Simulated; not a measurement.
# Mo: one candidate structure, part 4 of 4

Aim: relax Mo from this start, samarium (9R) type (R-3m, No. 166), and see where it ends.

DFT r2SCAN, scalar-relativistic, plane waves, PAW. The steps go on from the part before.

## 5. Relaxing cell and atoms

input.yaml reads:

```yaml
crystal:
  lattice:
    - [1.3729893534, 0.7926957728, 7.3130591173]
    - [-1.3729893534, 0.7926957728, 7.3130591173]
    - [0.0, -1.5853915455, 7.3130591173]
  atoms:
    - { symbol: Mo, position: [0.0, 0.0, 0.0] }
    - { symbol: Mo, position: [0.2224774968, 0.2224774968, 0.2224774968] }
    - { symbol: Mo, position: [0.7775225032, 0.7775225032, 0.7775225032] }
basis:
  ecutwfc: 500
kpoints:
  mp_grid: { grid: [21, 21, 21] }
hamiltonian:
  xc: r2scan
scf:
  occupations: { method: gaussian, width: 0.1 }
output:
  forces: true
  stress: true
  eigenvalues: true
relax:
  adjacent_minimum: "off"
  f_tol: 0.01
  max_steps: 80
  cell: { stress_tol: 0.05 }
```

The program printed:

```text
Warning: RAYON_NUM_THREADS=4 ignored (pool sized by the plan → 4); use --threads N
basis.fft_grid_basis auto: the FFT boxes are laid along the combinations [[1, 0, -1], [0, 1, -1], [0, 0, 1]] of the cell's own vectors, 2.746, 2.746 and 7.483 Å long. The dense box has 24×24×60 points. Along the cell's own vectors, as sized, it would have 60×60×60, 6.25 times as many. Of the 12 symmetry operations that the crystal satisfies within crystal.symmetry.tolerance (time reversal apart; of a slab, those that keep its plane) the dense box along the cell's own vectors carries 12, and the one as laid loses 8 of those. basis.fft_grid_basis: typed keeps the cell's own vectors: state it where this run's energies or levels are differenced outside the engine with another run's, or held beside a run that keeps those vectors.
Engine: dft, aarch64-unknown-linux-gnu
Pseudopotentials: kind: paw
Pseudopotential: Mo, paw, valence charge 14, recommended cutoff 500 eV (meta_gga), Mo.paw
Functional definition: r2SCAN
  parameter k0 = 0.174
  parameter k1 = 0.065
  parameter a1 = 4.9479
  exchange = r2scan_x(k0 = k0, k1 = k1, a1 = a1)
  correlation = r2scan_c
Crystal: 3 atoms, lattice volume = 47.756 Å³
Basis set: ecut = 500 eV, 1185 PW (Γ), FFT grids on a1−a3, a2−a3, a3, exchange–correlation on 96×96×240 points (64 copies of the dense FFT grid, shifted against one another)
Bands: 26, of which v1, the nominal top of the filled ones, is band 21 counted from 1 (20 counted from 0)
Symmetry: 12 space group operations
Space group: R-3m (ITA 166), of the structure as read, at distance tolerance 3.6e-5 Å
k-points: 891 of 9261
Non-local potential: Mo, projectors of the file, l = 0: 3, l = 1: 2, l = 2: 2, l = 3: 1
PAW form: soft (Blöchl's): semilocal exchange-correlation on the pseudo side does not see the compensation charge
PAW frozen core: Mo, regenerated for the run's functional (the file was generated under x = pbe(κ = 0.804, μ = 0.2195149727645171), c = pbe(β = 0.06672455060314922))
PAW one-centre angular grid: Mo, 590 points (default); XC on 160 Gauss nodes
Initial density: superposition of atomic densities (neutral atoms: chi_scale 0, normalization atom), corrected by the library's trained network
Initial wavefunctions: pseudopotential atomic-orbital guess
Functional: x = r2scan, c = r2scan; τ floored in thin density (d = 2e-4 eV/Å³)
SCF iter   1: F=—  HF=-14901.329970 eV  |F-HF|=—  |Δ(HF+E_count)|=         —  Δρ=9.28e-3  dr2=2.35e-2  dr2_τ=4.43e-2  ethr=1.77e-3  ⟨swp⟩=5.0  Hψ=88744  notcnv=0
preconditioner: auto → Kerker (q_TF=auto, 2.671 Å⁻¹)  [metal: Δε(μ)=0.001 eV  Ē_g=4.402 eV  σ=0.100 eV  W_gap=0.00  n_scr=12 (ndim 8)  ℏωp=22.8 eV  f_vac=0.000  D(μ)=3.51/eV (n_scr^D=44)]
SCF iter   2: F=—  HF=-14901.336228 eV  |F-HF|=—  |Δ(HF+E_count)|=   6.26e-3  Δρ=5.35e-3  dr2=6.37e-3  dr2_τ=4.16e-4  ethr=5.60e-5  ⟨swp⟩=2.3  Hψ=40623  notcnv=0
SCF iter   3: F=—  HF=-14901.336766 eV  |F-HF|=—  |Δ(HF+E_count)|=   5.38e-4  Δρ=1.79e-3  dr2=4.71e-3  dr2_τ=4.39e-4  ethr=1.52e-5  ⟨swp⟩=2.8  Hψ=38545  notcnv=0
SCF iter   4: F=—  HF=-14901.336614 eV  |F-HF|=—  |Δ(HF+E_count)|=   1.51e-4  Δρ=5.05e-4  dr2=1.18e-4  dr2_τ=5.06e-6  ethr=1.12e-5  ⟨swp⟩=1.2  Hψ=22958  notcnv=0
SCF iter   5: F=—  HF=-14901.336630 eV  |F-HF|=—  |Δ(HF+E_count)|=   1.58e-5  Δρ=1.15e-4  dr2=7.00e-6  dr2_τ=7.98e-7  ethr=2.80e-7  ⟨swp⟩=2.0  Hψ=30222  notcnv=0
SCF iter   6: F=—  HF=-14901.336632 eV  |F-HF|=—  |Δ(HF+E_count)|=   2.06e-6  Δρ=2.70e-5  dr2=3.71e-7  dr2_τ=2.67e-8  ethr=1.67e-8  ⟨swp⟩=2.4  Hψ=31012  notcnv=0
SCF iter   7: F=-14901.336632 eV  HF=-14901.336632 eV  |F-HF|=9.09e-10  |Δ(HF+E_count)|=   1.10e-7  Δρ=5.42e-6  dr2=1.34e-8  dr2_τ=1.52e-9  ethr=2.38e-10  ⟨swp⟩=5.6  Hψ=87937  notcnv=0
SCF 1 converged in 7 iterations: F = -14901.336632 eV  dr2 = 1.34e-8
relax step   1: F+E_penalty+E_count = -14901.33663241 eV  Δ(F+E_penalty+E_count) = +0.000e0 eV  max|allowed force component| = 9.636e-3 eV/Å  Δτ_max = 0.0000 Å  P = +0.298 GPa  Ω = 47.756 Å³  (7 SCF iters, dr2 threshold 1.00e-7 eV, accepted)
Crystal: 3 atoms, lattice volume = 47.936 Å³
Initial density: handed on by an earlier stage of this run
Initial wavefunctions: those handed on with the density
iter 1 solved again at ethr=1.40e-6 eV; its pass at ethr=3.10e-3 eV (dr2=5.87e-4 eV) is discarded
SCF iter   1: F=—  HF=-14901.334676 eV  |F-HF|=—  |Δ(HF+E_count)|=         —  Δρ=4.85e-4  dr2=5.78e-4  dr2_τ=1.77e-3  ethr=1.40e-6  ⟨swp⟩=2.0  Hψ=119467  notcnv=0
preconditioner: auto → Kerker (q_TF=auto, 2.669 Å⁻¹)  [metal: Δε(μ)=0.000 eV  Ē_g=4.367 eV  σ=0.100 eV  W_gap=0.00  n_scr=12 (ndim 8)  ℏωp=22.8 eV  f_vac=0.000  D(μ)=3.56/eV (n_scr^D=44)]
SCF iter   2: F=—  HF=-14901.336290 eV  |F-HF|=—  |Δ(HF+E_count)|=   1.61e-3  Δρ=2.65e-4  dr2=2.03e-5  dr2_τ=1.18e-5  ethr=1.38e-6  ⟨swp⟩=2.3  Hψ=39139  notcnv=0
SCF iter   3: F=—  HF=-14901.336299 eV  |F-HF|=—  |Δ(HF+E_count)|=   8.79e-6  Δρ=1.54e-4  dr2=1.68e-5  dr2_τ=1.05e-6  ethr=4.84e-8  ⟨swp⟩=2.3  Hψ=31800  notcnv=0
SCF iter   4: F=—  HF=-14901.336301 eV  |F-HF|=—  |Δ(HF+E_count)|=   2.45e-6  Δρ=3.80e-5  dr2=8.16e-7  dr2_τ=1.00e-7  ethr=4.00e-8  ⟨swp⟩=2.4  Hψ=34283  notcnv=0
SCF iter   5: F=-14901.336301 eV  HF=-14901.336301 eV  |F-HF|=1.65e-7  |Δ(HF+E_count)|=   7.98e-8  Δρ=1.71e-5  dr2=2.36e-7  dr2_τ=9.63e-9  ethr=7.14e-10  ⟨swp⟩=5.3  Hψ=88127  notcnv=0
SCF 2 converged in 5 iterations: F = -14901.336301 eV  dr2 = 2.36e-7
relax step   2: F+E_penalty+E_count = -14901.33630077 eV  Δ(F+E_penalty+E_count) = +3.316e-4 eV  max|allowed force component| = 2.919e-2 eV/Å  Δτ_max = 0.0023 Å  P = -0.654 GPa  Ω = 47.936 Å³  energy of the carried Pulay correction = -8.976e-5 eV  (5 SCF iters, dr2 threshold 3.00e-7 eV, rejected (line search))
Crystal: 3 atoms, lattice volume = 47.811 Å³
iter 1 solved again at ethr=6.74e-7 eV; its pass at ethr=3.10e-3 eV (dr2=2.83e-4 eV) is discarded
SCF iter   1: F=—  HF=-14901.335857 eV  |F-HF|=—  |Δ(HF+E_count)|=         —  Δρ=3.48e-4  dr2=2.79e-4  dr2_τ=9.11e-4  ethr=6.74e-7  ⟨swp⟩=2.0  Hψ=119636  notcnv=0
preconditioner: auto → Kerker (q_TF=auto, 2.670 Å⁻¹)  [metal: Δε(μ)=0.001 eV  Ē_g=4.383 eV  σ=0.100 eV  W_gap=0.01  n_scr=12 (ndim 8)  ℏωp=22.8 eV  f_vac=0.000  D(μ)=3.53/eV (n_scr^D=44)]
SCF iter   2: F=—  HF=-14901.336666 eV  |F-HF|=—  |Δ(HF+E_count)|=   8.09e-4  Δρ=1.90e-4  dr2=9.50e-6  dr2_τ=5.83e-6  ethr=6.65e-7  ⟨swp⟩=2.1  Hψ=38107  notcnv=0
SCF iter   3: F=—  HF=-14901.336670 eV  |F-HF|=—  |Δ(HF+E_count)|=   4.07e-6  Δρ=1.10e-4  dr2=7.76e-6  dr2_τ=5.10e-7  ethr=2.26e-8  ⟨swp⟩=2.4  Hψ=32873  notcnv=0
SCF iter   4: F=—  HF=-14901.336671 eV  |F-HF|=—  |Δ(HF+E_count)|=   1.31e-6  Δρ=2.58e-5  dr2=3.66e-7  dr2_τ=4.01e-8  ethr=1.85e-8  ⟨swp⟩=2.4  Hψ=34423  notcnv=0
SCF iter   5: F=—  HF=-14901.336671 eV  |F-HF|=—  |Δ(HF+E_count)|=   3.33e-7  Δρ=1.07e-5  dr2=1.19e-7  dr2_τ=5.16e-9  ethr=8.72e-10  ⟨swp⟩=2.4  Hψ=32105  notcnv=0
SCF iter   6: F=—  HF=-14901.336671 eV  |F-HF|=—  |Δ(HF+E_count)|=   9.99e-9  Δρ=3.47e-6  dr2=1.34e-8  dr2_τ=3.97e-10  ethr=2.84e-10  ⟨swp⟩=1.4  Hψ=25501  notcnv=0
SCF iter   7: F=—  HF=-14901.336671 eV  |F-HF|=—  |Δ(HF+E_count)|=   1.28e-9  Δρ=1.04e-6  dr2=8.17e-10  dr2_τ=3.21e-11  ethr=3.19e-11  ⟨swp⟩=1.9  Hψ=27157  notcnv=0
SCF iter   8: F=-14901.336671 eV  HF=-14901.336671 eV  |F-HF|=0.00e0  |Δ(HF+E_count)|=  5.46e-11  Δρ=2.62e-7  dr2=2.73e-11  dr2_τ=2.21e-12  ethr=1.00e-12  ⟨swp⟩=4.5  Hψ=116712  notcnv=0
the search or the solves at the SCF's close seem to have found levels that the self-consistency loop had missed (the run counts 1). By its estimate they hold under 1e-12 electrons; where the run keeps them, the occupations were computed again with them
SCF 3 converged in 8 iterations: F = -14901.336671 eV  dr2 = 2.73e-11
relax step   3: F+E_penalty+E_count = -14901.33667100 eV  Δ(F+E_penalty+E_count) = -3.859e-5 eV  max|allowed force component| = 2.921e-4 eV/Å  Δτ_max = 0.0006 Å  P = -0.004 GPa  Ω = 47.811 Å³  energy of the carried Pulay correction = -2.700e-5 eV  (8 SCF iters, accepted)
Initial wavefunctions: pseudopotential atomic-orbital guess (no wavefunctions were taken with the density)
iter 1 solved again at ethr=2.18e-8 eV; its pass at ethr=3.10e-3 eV (dr2=9.15e-6 eV) is discarded
SCF iter   1: F=—  HF=-14901.336698 eV  |F-HF|=—  |Δ(HF+E_count)|=         —  Δρ=3.89e-6  dr2=9.67e-10  dr2_τ=8.08e-9  ethr=2.18e-8  ⟨swp⟩=3.9  Hψ=157480  notcnv=0
preconditioner: auto → Kerker (q_TF=auto, 2.670 Å⁻¹)  [metal: Δε(μ)=0.000 eV  Ē_g=4.382 eV  σ=0.100 eV  W_gap=0.00  n_scr=12 (ndim 8)  ℏωp=22.8 eV  f_vac=0.000  D(μ)=3.54/eV (n_scr^D=44)]
SCF iter   2: F=—  HF=-14901.336698 eV  |F-HF|=—  |Δ(HF+E_count)|=   5.26e-8  Δρ=1.89e-6  dr2=2.16e-10  dr2_τ=3.48e-10  ethr=2.30e-12  ⟨swp⟩=3.0  Hψ=49293  notcnv=0
SCF iter   3: F=-14901.336698 eV  HF=-14901.336698 eV  |F-HF|=1.82e-11  |Δ(HF+E_count)|=  2.35e-10  Δρ=6.20e-7  dr2=2.48e-11  dr2_τ=2.56e-11  ethr=1.00e-12  ⟨swp⟩=5.6  Hψ=120362  notcnv=0
SCF 4 converged in 3 iterations: F = -14901.336698 eV  dr2 = 2.48e-11
relax step   4: F+E_penalty+E_count = -14901.33669835 eV  Δ(F+E_penalty+E_count) = -2.735e-5 eV  max|allowed force component| = 2.907e-4 eV/Å  Δτ_max = 0.0000 Å  P = -0.004 GPa  Ω = 47.811 Å³  stress off target by 3.45e-2 GPa  SCF on the basis re-selected at this cell (its energy is not comparable with the rows above)  (3 SCF iters)
basis re-selected at this cell: Δ(F+E_penalty+E_count) = -2.735e-5 eV, ΔP = +0.000 GPa vs the last step (what re-selecting the basis moved, of the pressure what is left beyond the Pulay correction that the steps carried, after the strain that the cell walked since its last selection, with what the two solves' SCF thresholds leave and, on support functions, any second-order correction that the steps lacked; it is no measure of the basis error at this ecutwfc). This SCF's stress stands 3.45e-2 GPa from its target on what of the cell is left free (relax.cell.stress_tol is 5.00e-2 GPa) and its largest allowed force component is 2.91e-4 eV/Å (relax.f_tol is 1.00e-2 eV/Å): within both
SCF converged after 3 iterations
Free energy (F): -14901.336698 eV
Harris-Foulkes:  -14901.336698 eV  (|F-HF|=1.82e-11)
Internal energy: -14901.319016 eV  (E = F + TS)
E sigma→0 (E₀):  -14901.327857 eV
Entropy (-TS):   -0.017682 eV (-5.894 meV/atom)
Fermi energy:    20.302772 eV
--- Per-component energies (eV) ---
  E_band       = -216.851212
  E_kinetic    = 1320.160947
  E_local      = -2403.421148  (includes V_loc(G=0)·N_el)
  E_nonlocal   = 428.554999
  E_hartree    = 794.472256
  E_xc         = -534.768829
  E_vxc        = -768.116020  (∫ρ·V_xc dr)
  E_paw        = -9652.021317  (= ΣΔE_a)
  E_vpaw       = -434.121371  (= ΣTr[D̂ρ^β])
  E_aug_tail   = 0.000009  (compensation charges beyond the density's cutoff)
  E_vtau       = 51.146894  (kinetic-family band-sum trace: ∫τ·v_τ [+ j·A + Jᵃ·Aᵃ] dr)
  E_ewald      = -4853.632323
  E_core_change = -0.663611  (= ΣΔE_core)
  E_smearing   = -0.017682  (= −TS)
  E_closure    = 0.000000  (closes the sum)
  Σ components = -14901.336698   (vs F -14901.336698, Δ=0.00e0)
--- Forces (eV/Å), atoms counted from 1 ---
  atom   1  Mo     0.00000000    -0.00000000     0.00000000
  atom   2  Mo     0.00000000    -0.00000000    -0.00029068
  atom   3  Mo     0.00000000     0.00000000     0.00029068
  max |Σ_I F_I| component: 5.42e-20 eV/Å
--- Stress (GPa, compression-positive) ---
        0.011367       0.000000       0.000000
        0.000000       0.011367      -0.000000
        0.000000      -0.000000      -0.034509
  P = ⅓ Tr σ = -0.0039 GPa (-0.039 kbar)
--- Band table (eV; the first three rows and the last of 891) ---
  k-point 0: bands = ["-42.5385", "-42.4160", "-42.3896", "-16.1180", "-16.1178", "-15.2371", "-15.0475", "-15.0475", "-15.0327", "-15.0327", "-14.9505", "-14.9505", "13.0368", "15.2331", "15.2381", "18.4482", "18.9697", "19.0113", "19.5724", "19.5724", "19.7001", "19.7001", "20.0354", "20.0354", "22.0913", "22.0913"]
  k-point 1: bands = ["-42.5327", "-42.4117", "-42.3848", "-16.1274", "-16.0956", "-15.2386", "-15.0798", "-15.0617", "-15.0558", "-15.0404", "-14.9835", "-14.9563", "13.1307", "15.3189", "15.3423", "18.4818", "18.7878", "18.9215", "19.5075", "19.6504", "19.6599", "19.7826", "20.0004", "20.1117", "21.9695", "22.0218"]
  k-point 2: bands = ["-42.5154", "-42.3990", "-42.3709", "-16.1232", "-16.0635", "-15.2442", "-15.1718", "-15.1461", "-15.0796", "-15.0777", "-15.0627", "-14.9733", "13.4036", "15.5727", "15.6286", "18.3941", "18.5512", "18.6466", "19.3031", "19.5629", "19.8805", "19.8906", "20.0271", "20.3345", "21.6699", "21.8429"]
  k-point 890: bands = ["-42.4964", "-42.4809", "-42.3518", "-16.3846", "-15.5599", "-15.5220", "-15.1007", "-15.0771", "-15.0231", "-15.0010", "-14.9978", "-14.9744", "14.0617", "14.1147", "15.3392", "18.1088", "18.1942", "19.4521", "19.6254", "19.7224", "19.8533", "19.8751", "20.0127", "20.5626", "22.3783", "22.4000"]
--- Relaxed structure (3 steps of the walk, 2 accepted, 1 SCFs on fresh bases) ---
  F+E_penalty+E_count = -14901.33669835 eV   max|allowed force component| = 2.907e-4 eV/Å   (the final SCF, on the basis selected at the relaxed cell)
  cell:  # Å, volume = 47.8106 Å³
    - [1.3737048462254657, 0.7931088627720354, 7.313866480627343]
    - [-1.3737048462254657, 0.7931088627720354, 7.313866480627343]
    - [3.927436051352512e-34, -1.5862177254940644, 7.313866480632766]
  atoms:
    - { symbol: Mo, position: [3.2945695124134153e-21, 3.2945695124134153e-21, 3.2945695126002508e-21] }
    - { symbol: Mo, position: [0.2225040730377143, 0.2225040730377143, 0.22250407303771422] }
    - { symbol: Mo, position: [0.7774959269622858, 0.7774959269622858, 0.7774959269622856] }
```

Run time: 1.7 min. Hardware: 4 threads of an Arm CPU, shared host; peak memory 1.4 GiB.

Relaxation path:

| step | energy from step 1 (eV/cell) | largest force component (eV/Å) | pressure (GPa) | volume (Å³) |
| --- | --- | --- | --- | --- |
| 1 | 0.0000 | 0.0096 | 0.30 | 47.76 |
| 2 | 0.0003 | 0.0292 | -0.65 | 47.94 |
| 3 | 0.0000 | 0.0003 | 0.00 | 47.81 |
| 4 | -0.0001 | 0.0003 | 0.00 | 47.81 |

Step 1 is the start. Step 4 repeats the geometry before it on a plane-wave basis chosen anew for that cell, so its energy need not be comparable with the rows above.

Lengths and angles in the start's conventional setting:

|  | before | after | change |
| --- | --- | --- | --- |
| a (Å) | 2.746 | 2.747 | +0.1 % |
| b (Å) | 2.746 | 2.747 | +0.1 % |
| c (Å) | 21.939 | 21.942 | 0.0 % |
| volume (Å³/atom) | 15.92 | 15.94 | +0.1 % |
| shortest distance (Å) | 2.746 | 2.747 | +0.1 % |
| space group (0.01 Å) | R-3m | R-3m | same |

The run keeps the 12 symmetry operations of the start, so it could not have lowered the symmetry.

## 6. Results

What follows sums up all 4 parts. Changes of volume or cell count from the first structure of part 1.

```
           quantity                                                                        value
cell (conventional)  a = 2.747 Å, b = 2.747 Å, c = 21.942 Å, α = 90.00°, β = 90.00°, γ = 120.00°
        space group                                                               R-3m (No. 166)
             volume                                                                15.94 Å³/atom
    gap on the mesh                                                                 none (metal)
```

What this shows: The space group stayed R-3m, and from the first guess the volume went from 18.46 to 15.94 Å³/atom.
